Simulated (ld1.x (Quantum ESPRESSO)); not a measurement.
**Pseudopotential generation for Hg: TM, LDA (PW92)**

Do these settings give a usable potential? It is generated, then checked for transferability, scattering, ghosts and hardness.

The numbers are computed with ld1.x (Quantum ESPRESSO) 7.5 (LDA (PW92), scalar-relativistic, spin-unpolarised reference atom).

## Step 1: The design

The settings as typed:

- element: mercury (Hg, Z = 80)
- type: norm-conserving Troullier–Martins (Kleinman–Bylander form)
- frozen core: [Kr] 4d10 4f14 5s2
- valence charge: 18
- reference configuration: 5p6 5d10 6s1 6p0 (charge +1)
- partial waves: 5p (bound): rc 1.70 bohr; 5d (bound): rc 0.96 bohr; 6s (bound): rc 1.75 bohr
- local potential: the s channel
- core correction: not asked for

An earlier all-electron run gives the scale for the radii.

All-electron outer shells of the reference configuration (LDA (PW92), scalar-relativistic, ld1.x):

| shell | level (eV) | outermost node (bohr) | outermost maximum (bohr) |
| --- | --- | --- | --- |
| 5s | -127.69 | 0.47 | 0.82 |
| 4f | -105.44 | – | 0.37 |
| 5p | -75.92 | 0.51 | 0.93 |
| 5d | -19.10 | 0.55 | 1.17 |
| 6s | -15.11 | 1.08 | 2.13 |
| 6p | -7.67 | 1.27 | 2.84 |

## Step 2: The generation run

File Hg.in:

```
 &input
   title='Hg', zed=80., rel=1, dft='PW', iswitch=3,
   config='[Xe] 4f14 5d10 6s1 6p0',
   nld=3, rlderiv=1.90, eminld=-8.0, emaxld=5.0, deld=0.04
 /
 &inputp
   pseudotype=2, tm=.true., lloc=0,
   nlcc=.false.,
   file_pseudopw='Hg.UPF', file_wfcaegen='ae.wfc', file_wfcncgen='nc.wfc', file_beta='beta', file_chi='chi'
 /
3
5P  2  1   6.00   0.00  1.70  1.70  0.0
5D  3  2  10.00   0.00  0.96  0.96  0.0
6S  1  0   1.00   0.00  1.75  1.75  0.0
 &test
   configts(1)='5p6 5d10 6s1 6p0'
 /
```

The run is started by

```sh
ld1.x < Hg.in > Hg.out
```

Output in Hg.out (without the banner and most projector matrices):

```text
     Program LD1 v.7.5
     --------------------------- All-electron run ----------------------------

     Hg
     scalar relativistic calculation

     atomic number is 80.00
     dft =PW   lsd =0 sic =0 latt =0  beta=0.20 tr2=1.0E-14
     Exchange-correlation= PW
                           (   1   4   0   0   0   0   0)
     mesh =1279 r(mesh) =  98.78773 a.u. xmin = -7.00 dx = 0.01250
     1 Ry =  13.60569312 eV, c = 137.03599908

     n l     nl                  e(Ry)          e(Ha)          e(eV)
     1 0     1S 1( 2.00)     -6110.0148     -3055.0074    -83130.9869
     2 0     2S 1( 2.00)     -1083.5314      -541.7657    -14742.1957
     2 1     2P 1( 6.00)      -934.6804      -467.3402    -12716.9751
     3 0     3S 1( 2.00)      -257.6106      -128.8053     -3504.9703
     3 1     3P 1( 6.00)      -214.6178      -107.3089     -2920.0238
     4 0     4S 1( 2.00)       -57.1128       -28.5564      -777.0591
     4 1     4P 1( 6.00)       -43.0156       -21.5078      -585.2565
     3 2     3D 1(10.00)      -169.3457       -84.6728     -2304.0651
     5 0     5S 1( 2.00)        -9.3854        -4.6927      -127.6951
     5 1     5P 1( 6.00)        -5.5800        -2.7900       -75.9204
     4 2     4D 1(10.00)       -26.2973       -13.1487      -357.7933
     4 3     4F 1(14.00)        -7.7495        -3.8747      -105.4372
     5 2     5D 1(10.00)        -1.4040        -0.7020       -19.1021
     6 0     6S 1( 1.00)        -1.1102        -0.5551       -15.1054
     6 1     6P 1( 0.00)        -0.5639        -0.2820        -7.6724

     final scf error:  8.8E-15 reached in  33 iterations

     Etot =  -39223.136733 Ry,  -19611.568366 Ha, -533657.961706 eV

     Ekin =   44032.249292 Ry,   22016.124646 Ha,  599089.271378 eV
     Encl =  -97692.523799 Ry,  -48846.261900 Ha,-1329174.499225 eV
     Eh   =   15155.854415 Ry,    7577.927208 Ha,  206205.904190 eV
     Exc  =    -718.716640 Ry,    -359.358320 Ha,   -9778.638049 eV

     normalization and overlap integrals

     s(1S/1S) =  1.000000  <r> =   0.0166  <r2> =    0.0004  r(max) =   0.0102
     s(2S/2S) =  1.000000  <r> =   0.0700  <r2> =    0.0058  r(max) =   0.0589
     s(2P/2P) =  1.000000  <r> =   0.0633  <r2> =    0.0049  r(max) =   0.0488
     s(3S/3S) =  1.000000  <r> =   0.1808  <r2> =    0.0374  r(max) =   0.1662
     s(3P/3P) =  1.000000  <r> =   0.1822  <r2> =    0.0385  r(max) =   0.1662
     s(4S/4S) =  1.000000  <r> =   0.3995  <r2> =    0.1801  r(max) =   0.3746
     s(4P/4P) =  1.000000  <r> =   0.4258  <r2> =    0.2060  r(max) =   0.3938
     s(3D/3D) =  1.000000  <r> =   0.1651  <r2> =    0.0319  r(max) =   0.1361
     s(5S/5S) =  1.000000  <r> =   0.9005  <r2> =    0.9098  r(max) =   0.8232
     s(5P/5P) =  1.000000  <r> =   1.0387  <r2> =    1.2204  r(max) =   0.9328
     s(4D/4D) =  1.000000  <r> =   0.4492  <r2> =    0.2331  r(max) =   0.4037
     s(4F/4F) =  1.000000  <r> =   0.4826  <r2> =    0.2811  r(max) =   0.3653
     s(5D/5D) =  1.000000  <r> =   1.4727  <r2> =    2.5630  r(max) =   1.1682
     s(6S/6S) =  1.000000  <r> =   2.4932  <r2> =    7.0311  r(max) =   2.1286
     s(6P/6P) =  1.000000  <r> =   3.3758  <r2> =   12.9984  r(max) =   2.8376

     ------------------------ End of All-electron run ------------------------

     --------------------- Generating NC pseudopotential ---------------------

      Generating local pot.: lloc=0, matching radius rcloc =   1.7500

      Wfc   5P  rcut= 1.721  Using Troullier-Martins method

      Wfc   5D  rcut= 0.968  Using Troullier-Martins method

     ------------------- End of pseudopotential generation -------------------

     [... the all-electron block is printed once more ...]


     Computing logarithmic derivative in   1.89031
     Computing logarithmic derivative in   1.89031
     Computing the partial wave expansion
       no projector for channel:   0
     R is outside the sphere for l=    1 j= 0.00
     R is outside the sphere for l=    2 j= 0.00

     ---------------------- Testing the pseudopotential ----------------------

     Hg
     scalar relativistic calculation

     atomic number is 80.00   valence charge is 18.00
     dft =PW   lsd =0 sic =0 latt =0  beta=0.20 tr2=1.0E-14
     mesh =1279 r(mesh) =  98.78773 xmin = -7.00 dx = 0.01250

     n l     nl             e AE (Ry)        e PS (Ry)    De AE-PS (Ry)
     2 1     5P   1( 6.00)       -5.58005       -5.58005       -0.00000
     3 2     5D   1(10.00)       -1.40398       -1.40378       -0.00020
     1 0     6S   1( 1.00)       -1.11022       -1.11022       -0.00000
     3 1     6P   1( 0.00)       -0.56391       -0.49834       -0.06557  !

     eps = 5.8E-15  iter = 11

     Etot =  -39223.136733 Ry,  -19611.568366 Ha, -533657.961706 eV
     Etotps =  -233.759176 Ry,    -116.879588 Ha,   -3180.455620 eV

     Ekin =      89.720795 Ry,      44.860398 Ha,    1220.713606 eV
     Encl =    -359.170727 Ry,    -179.585364 Ha,   -4886.766695 eV
     Ehrt =     192.054814 Ry,      96.027407 Ha,    2613.038857 eV
     Ecxc =     -22.140809 Ry,     -11.070405 Ha,    -301.241057 eV
     Epseu=    -134.223249 Ry,     -67.111624 Ha,   -1826.200331 eV

     ---------------------- End of pseudopotential test ----------------------
```

Wall time 2.6 s (1 thread of Intel Xeon 6975P-C, shared host). (Generation and the later configuration tests together.)

Partial waves on a coarse radial grid (AE all-electron, PS pseudo):

```csv
r (bohr),5d AE,5d PS
0.088,0.2885,0.0046
0.175,0.0733,0.0329
0.262,-0.3200,0.0932
0.350,-0.4433,0.1757
0.438,-0.3137,0.2622
0.525,-0.0684,0.3434
0.612,0.1970,0.4270
0.700,0.4349,0.5259
0.788,0.6222,0.6422
0.875,0.7552,0.7563
0.962,0.8416,0.8416
1.050,0.8903,0.8903
1.138,0.9087,0.9087
1.225,0.9048,0.9048
1.312,0.8852,0.8852
1.400,0.8544,0.8544
1.487,0.8168,0.8168
1.575,0.7746,0.7746
1.662,0.7306,0.7306
1.750,0.6853,0.6853
1.838,0.6404,0.6404
1.925,0.5971,0.5971
2.012,0.5554,0.5554
2.100,0.5150,0.5150
2.188,0.4767,0.4767
2.275,0.4410,0.4410
```

## Step 3: Configuration tests

File Hg.test.in:

```
 &input
   title='Hg', zed=80., rel=1, dft='PW', iswitch=2,
   config='[Xe] 4f14 5d10 6s1 6p0'
 /
 &test
   file_pseudo='Hg.UPF', nconf=10,
   configts(1)='5p6 5d10 6s1 6p0',
   configts(2)='5p6 5d10 6s2 6p0',
   configts(3)='5p6 5d10 6s0 6p0',
   configts(4)='5p6 5d9 6s0 6p0',
   configts(5)='5p6 5d10 6s0 6p2',
   configts(6)='5p6 5d10 6s1 6p1',
   configts(7)='5p6 5d8 6s0 6p0',
   configts(8)='5p6 5d9 6s2 6p0',
   configts(9)='5p6 5d10 6s1 6p0', lsdts(9)=1,
   configts(10)='5p6 5d9 6s0 6p0', lsdts(10)=1
 /
```

The run is started by

```sh
ld1.x < Hg.test.in > Hg.test.out
```

Hg.test.out, the pseudopotential blocks:

```text
     ---------------------- Testing the pseudopotential ----------------------

     Hg
     scalar relativistic calculation

     atomic number is 80.00   valence charge is 18.00
     dft =PW   lsd =0 sic =0 latt =0  beta=0.20 tr2=1.0E-14
     mesh =1279 r(mesh) =  98.78773 xmin = -7.00 dx = 0.01250

     n l     nl             e AE (Ry)        e PS (Ry)    De AE-PS (Ry)
     2 1     5P   1( 6.00)       -5.58005       -5.58005       -0.00000
     3 2     5D   1(10.00)       -1.40398       -1.40378       -0.00020
     1 0     6S   1( 1.00)       -1.11022       -1.11022       -0.00000
     3 1     6P   1( 0.00)       -0.56391       -0.49834       -0.06557  !

     eps = 3.1E-15  iter = 11

     Etot =  -39223.136733 Ry,  -19611.568366 Ha, -533657.961706 eV
     Etotps =  -233.759177 Ry,    -116.879589 Ha,   -3180.455629 eV

     Ekin =      89.720795 Ry,      44.860397 Ha,    1220.713600 eV
     Encl =    -359.170728 Ry,    -179.585364 Ha,   -4886.766698 eV
     Ehrt =     192.054814 Ry,      96.027407 Ha,    2613.038862 eV
     Ecxc =     -22.140809 Ry,     -11.070405 Ha,    -301.241057 eV
     Epseu=    -134.223249 Ry,     -67.111624 Ha,   -1826.200335 eV

     ---------------------- End of pseudopotential test ----------------------

     ---------------------- Testing the pseudopotential ----------------------

     Hg
     [...]
     n l     nl             e AE (Ry)        e PS (Ry)    De AE-PS (Ry)
     2 1     5P   1( 6.00)       -4.90681       -4.91123        0.00442
     3 2     5D   1(10.00)       -0.74006       -0.74113        0.00106
     1 0     6S   1( 2.00)       -0.52392       -0.52369       -0.00022
     3 1     6P   1( 0.00)       -0.08699       -0.05573       -0.03126  !

     eps = 2.5E-15  iter = 16

     Etot =  -39223.948284 Ry,  -19611.974142 Ha, -533669.003418 eV
     Etotps =  -234.570857 Ry,    -117.285428 Ha,   -3191.499092 eV
     dEtot_ae =      -0.811551 Ry
     dEtot_ps =      -0.811680 Ry,   Delta E=       0.000129 Ry

     [...]
     ---------------------- End of pseudopotential test ----------------------

     ---------------------- Testing the pseudopotential ----------------------

     Hg
     [...]
     n l     nl             e AE (Ry)        e PS (Ry)    De AE-PS (Ry)
     2 1     5P   1( 6.00)       -6.32893       -6.32513       -0.00380
     3 2     5D   1(10.00)       -2.13698       -2.13630       -0.00068
     1 0     6S   1( 0.00)       -1.74780       -1.74881        0.00101
     3 1     6P   1( 0.00)       -1.10672       -1.00637       -0.10035  !

     eps = 3.8E-16  iter =  9

     Etot =  -39221.711551 Ry,  -19610.855775 Ha, -533638.571119 eV
     Etotps =  -232.333116 Ry,    -116.166558 Ha,   -3161.053072 eV
     dEtot_ae =       1.425182 Ry
     dEtot_ps =       1.426062 Ry,   Delta E=      -0.000880 Ry

     [...]
     ---------------------- End of pseudopotential test ----------------------

     ---------------------- Testing the pseudopotential ----------------------

     Hg
     [...]
     n l     nl             e AE (Ry)        e PS (Ry)    De AE-PS (Ry)
     2 1     5P   1( 6.00)       -7.41270       -7.42427        0.01157  !
     3 2     5D   1( 9.00)       -3.14326       -3.14985        0.00660  !
     1 0     6S   1( 0.00)       -2.54201       -2.54549        0.00349
     3 1     6P   1( 0.00)       -1.78597       -1.63303       -0.15295  !

     eps = 2.1E-15  iter =  9

     Etot =  -39219.079082 Ry,  -19609.539541 Ha, -533602.754555 eV
     Etotps =  -229.697239 Ry,    -114.848620 Ha,   -3125.190148 eV
     dEtot_ae =       4.057651 Ry
     dEtot_ps =       4.061938 Ry,   Delta E=      -0.004287 Ry

     [...]
     ---------------------- End of pseudopotential test ----------------------

     ---------------------- Testing the pseudopotential ----------------------

     Hg
     [...]
     n l     nl             e AE (Ry)        e PS (Ry)    De AE-PS (Ry)
     2 1     5P   1( 6.00)       -5.20815       -5.28849        0.08034  !
     3 2     5D   1(10.00)       -1.02578       -1.10350        0.07772  !
     1 0     6S   1( 0.00)       -0.72918       -0.78714        0.05796  !
     3 1     6P   1( 2.00)       -0.22495       -0.21114       -0.01381  !

     eps = 8.4E-15  iter = 12

     Etot =  -39223.007438 Ry,  -19611.503719 Ha, -533656.202557 eV
     Etotps =  -233.528335 Ry,    -116.764167 Ha,   -3177.314861 eV
     dEtot_ae =       0.129295 Ry
     dEtot_ps =       0.230842 Ry,   Delta E=      -0.101547 Ry

     [...]
     ---------------------- End of pseudopotential test ----------------------

     ---------------------- Testing the pseudopotential ----------------------

     Hg
     [...]
     n l     nl             e AE (Ry)        e PS (Ry)    De AE-PS (Ry)
     2 1     5P   1( 6.00)       -5.07024       -5.11455        0.04430  !
     3 2     5D   1(10.00)       -0.89602       -0.93799        0.04197  !
     1 0     6S   1( 1.00)       -0.63856       -0.67090        0.03234  !
     3 1     6P   1( 1.00)       -0.16750       -0.14890       -0.01860  !

     eps = 6.3E-15  iter = 21

     Etot =  -39223.495347 Ry,  -19611.747674 Ha, -533662.840904 eV
     Etotps =  -234.077823 Ry,    -117.038912 Ha,   -3184.791032 eV
     dEtot_ae =      -0.358614 Ry
     dEtot_ps =      -0.318646 Ry,   Delta E=      -0.039968 Ry

     [...]
     ---------------------- End of pseudopotential test ----------------------

     ---------------------- Testing the pseudopotential ----------------------

     Hg
     [...]
     n l     nl             e AE (Ry)        e PS (Ry)    De AE-PS (Ry)
     2 1     5P   1( 6.00)       -8.58060       -8.61122        0.03061  !
     3 2     5D   1( 8.00)       -4.22682       -4.24257        0.01575  !
     1 0     6S   1( 0.00)       -3.39491       -3.40746        0.01255  !
     3 1     6P   1( 0.00)       -2.53112       -2.31706       -0.21406  !

     eps = 3.4E-15  iter =  9

     Etot =  -39215.401094 Ry,  -19607.700547 Ha, -533552.712986 eV
     Etotps =  -226.007071 Ry,    -113.003535 Ha,   -3074.982849 eV
     dEtot_ae =       7.735638 Ry
     dEtot_ps =       7.752106 Ry,   Delta E=      -0.016468 Ry

     [...]
     ---------------------- End of pseudopotential test ----------------------

     ---------------------- Testing the pseudopotential ----------------------

     Hg
     [...]
     n l     nl             e AE (Ry)        e PS (Ry)    De AE-PS (Ry)
     2 1     5P   1( 6.00)       -5.82356       -5.83683        0.01327  !
     3 2     5D   1( 9.00)       -1.59336       -1.59732        0.00397
     1 0     6S   1( 2.00)       -1.19602       -1.19458       -0.00145
     3 1     6P   1( 0.00)       -0.61435       -0.53684       -0.07751  !

     eps = 2.2E-15  iter = 10

     Etot =  -39222.791841 Ry,  -19611.395921 Ha, -533653.269221 eV
     Etotps =  -233.411625 Ry,    -116.705813 Ha,   -3175.726945 eV
     dEtot_ae =       0.344891 Ry
     dEtot_ps =       0.347552 Ry,   Delta E=      -0.002661 Ry

     [...]
     ---------------------- End of pseudopotential test ----------------------

     ---------------------- Testing the pseudopotential ----------------------

     Hg
     [...]
     n l     nl             e AE (Ry)        e PS (Ry)    De AE-PS (Ry)
     2 1     5P   1( 3.00)       -5.58099       -5.58181        0.00082
     3 2     5D   1( 5.00)       -1.41278       -1.41344        0.00066
     1 0     6S   1( 1.00)       -1.13310       -1.13317        0.00007
     3 1     6P   1( 0.00)       -0.58356       -0.51633       -0.06723  !
     2 1     5P   2( 3.00)       -5.57572       -5.57521       -0.00052
     3 2     5D   2( 5.00)       -1.39158       -1.39071       -0.00088
     1 0     6S   2( 0.00)       -1.08173       -1.08175        0.00003
     3 1     6P   2( 0.00)       -0.53848       -0.47482       -0.06366  !

     eps = 2.6E-15  iter = 14

     Etot =  -39223.149479 Ry,  -19611.574739 Ha, -533658.135125 eV
     Etotps =  -233.771937 Ry,    -116.885969 Ha,   -3180.629242 eV
     dEtot_ae =      -0.012746 Ry
     dEtot_ps =      -0.012760 Ry,   Delta E=       0.000014 Ry

     [...]
     ---------------------- End of pseudopotential test ----------------------

     ---------------------- Testing the pseudopotential ----------------------

     Hg
     [...]
     n l     nl             e AE (Ry)        e PS (Ry)    De AE-PS (Ry)
     2 1     5P   1( 3.00)       -7.43410       -7.45227        0.01817  !
     3 2     5D   1( 5.00)       -3.16576       -3.17612        0.01036  !
     1 0     6S   1( 0.00)       -2.55551       -2.56042        0.00491
     3 1     6P   1( 0.00)       -1.79476       -1.63997       -0.15480  !
     2 1     5P   2( 3.00)       -7.38961       -7.39374        0.00413
     3 2     5D   2( 4.00)       -3.11908       -3.12136        0.00228
     1 0     6S   2( 0.00)       -2.52742       -2.52934        0.00192
     3 1     6P   2( 0.00)       -1.77647       -1.62546       -0.15100  !

     eps = 1.6E-16  iter = 12

     Etot =  -39219.090742 Ry,  -19609.545371 Ha, -533602.913200 eV
     Etotps =  -229.710923 Ry,    -114.855461 Ha,   -3125.376321 eV
     dEtot_ae =       4.045991 Ry
     dEtot_ps =       4.048254 Ry,   Delta E=      -0.002264 Ry

     [...]
     ---------------------- End of pseudopotential test ----------------------
```

Excitation and ionisation energies from 5p6 5d10 6s1 6p0, with the error of the potential. Spin-polarised rows fill open shells by Hund's rule and count from the unpolarised reference.

| valence configuration | charge | ΔE all-electron (eV) | error AE − PS (meV) |
| --- | --- | --- | --- |
| 5p6 5d10 6s2 6p0 | 0 | -11.042 | +1.8 |
| 5p6 5d10 6s0 6p0 | +2 | 19.391 | -12 |
| 5p6 5d9 6s0 6p0 | +3 | 55.207 | -58 |
| 5p6 5d10 6s0 6p2 | 0 | 1.759 | -1382 |
| 5p6 5d10 6s1 6p1 | 0 | -4.879 | -544 |
| 5p6 5d8 6s0 6p0 | +4 | 105.249 | -224 |
| 5p6 5d9 6s2 6p0 | +1 | 4.692 | -36 |
| 5p6 5d10 6s1 6p0 (spin-polarised) | +1 | -0.173 | +0.2 |
| 5p6 5d9 6s0 6p0 (spin-polarised) | +3 | 55.049 | -31 |

## Step 4: Does it scatter like the atom?

Taken from the files of the generation run. The phase is arctan(r·u′/u) with u = r·R, unwrapped, with energies in Ry. A pole is an energy at which the radial function vanishes at the test radius. The pseudo phase is shifted by a multiple of π to meet the all-electron one at the reference energy. Levels narrower than the energy grid can be missing from the poles. The last column is the largest difference on the grid between −1 and +1 Ry.

```tsv
channel	radius (bohr)	reference (Ry)	poles AE	poles PS	window around the reference with phases within 0.05 rad (Ry)	largest difference near zero (rad)
s	1.89	-1.11	none	2.60	below -0.2	0.111
p	1.89	-5.58	-5.18	-5.16	-5.8 to -2.1	0.372
d	1.89	-1.40	0.01	0.13	below 2.1	0.026
```

Phases (rad) along the scan:

```csv
E (Ry),p AE,p PS,s AE,s PS
-8.00,1.312,1.322,1.390,1.348
-7.52,1.284,1.296,1.372,1.338
-7.04,1.236,1.253,1.357,1.328
-6.56,1.132,1.155,1.342,1.316
-6.08,0.654,0.707,1.326,1.303
-5.60,-1.277,-1.276,1.308,1.287
-5.12,-1.589,-1.582,1.288,1.268
-4.64,-1.678,-1.666,1.265,1.246
-4.16,-1.726,-1.709,1.237,1.219
-3.68,-1.760,-1.738,1.202,1.186
-3.20,-1.790,-1.762,1.157,1.143
-2.72,-1.818,-1.783,1.098,1.085
-2.24,-1.849,-1.803,1.014,1.005
-1.76,-1.883,-1.824,0.890,0.885
-1.28,-1.924,-1.847,0.694,0.693
-0.80,-1.975,-1.873,0.372,0.369
-0.32,-2.043,-1.902,-0.096,-0.131
0.16,-2.137,-1.936,-0.571,-0.650
0.64,-2.278,-1.978,-0.900,-1.004
1.12,-2.500,-2.031,-1.102,-1.220
1.60,-2.854,-2.100,-1.230,-1.362
2.08,-3.331,-2.192,-1.316,-1.469
2.56,-3.768,-2.320,-1.378,-1.564
3.04,-4.062,-2.504,-1.424,-1.668
3.52,-4.244,-2.768,-1.460,-1.820
4.00,-4.361,-3.117,-1.490,-2.152
4.48,-4.442,-3.490,-1.515,-3.161
4.96,-4.501,-3.801,-1.536,-4.052
```

## Step 5: Plane-wave convergence, by spherical Bessel functions

A separate test, outside the generator: the pseudo-atom's Hamiltonian at the reference potential is diagonalised in spherical Bessel functions j_l(qr) that vanish at 20 bohr, with q² up to the cutoff.

All-electron valence levels (Ry): 5p -5.5800, 6p -0.5639, 5d -1.4040, 6s -1.1102. The lowest levels of each channel (Ry) by cutoff; the last column sums, over occupied levels, occupation times the distance from the level at 400 Ry. A positive value at high cutoff is not a bound level.

```csv
cutoff (Ry),p #1,p #2,d #1,s #1,f #1,Σ f·Δε (mRy)
8,-3.1968,-0.4020,-0.3976,-1.0713,-0.0489,24401.5
25,-5.5590,-0.4980,-1.1405,-1.1057,-0.0489,2765.2
50,-5.5794,-0.4982,-1.3023,-1.1096,-0.0489,1020.2
100,-5.5802,-0.4983,-1.3484,-1.1101,-0.0489,554.4
180,-5.5802,-0.4983,-1.4029,-1.1102,-0.0489,9.0
400,-5.5802,-0.4983,-1.4038,-1.1102,-0.0489,0.0
```

The sum stays within 10 mRy from 180 Ry and within 1 mRy only somewhere over 300 Ry. The sum leaves out empty levels, which can need more. Ghost test: no level below the all-electron spectrum of its channel (p, d, s, f tested).

## Step 6: What came out

| quantity | value |
| --- | --- |
| cutoffs for 10 and 1 mRy, occupied levels | 180 Ry and over 300 Ry |
| bound ghosts | none found |
| largest test error (AE − PS), unpolarised tests | -1382 meV, for 5p6 5d10 6s0 6p2 |
| largest phase difference near zero energy, channels read | 0.372 rad |

In words: By total energies transferability is poor: the largest error is 1382 meV on 1.8 eV, for 5p6 5d10 6s0 6p2. By its cutoff, 180 Ry for the looser tolerance, it is very hard. The tighter tolerance needs over 300 Ry, and converged work needs a cutoff nearer that. The slowest occupied level is 5d: taken alone it needs 180 Ry to come within 1 mRy, against 50 Ry for 6s. The Bessel-basis test finds no level below the valence levels. Of the channels read, p scatters worst near zero energy, by up to 0.37 rad. These are tests on the free atom; a crystal test is still owed.
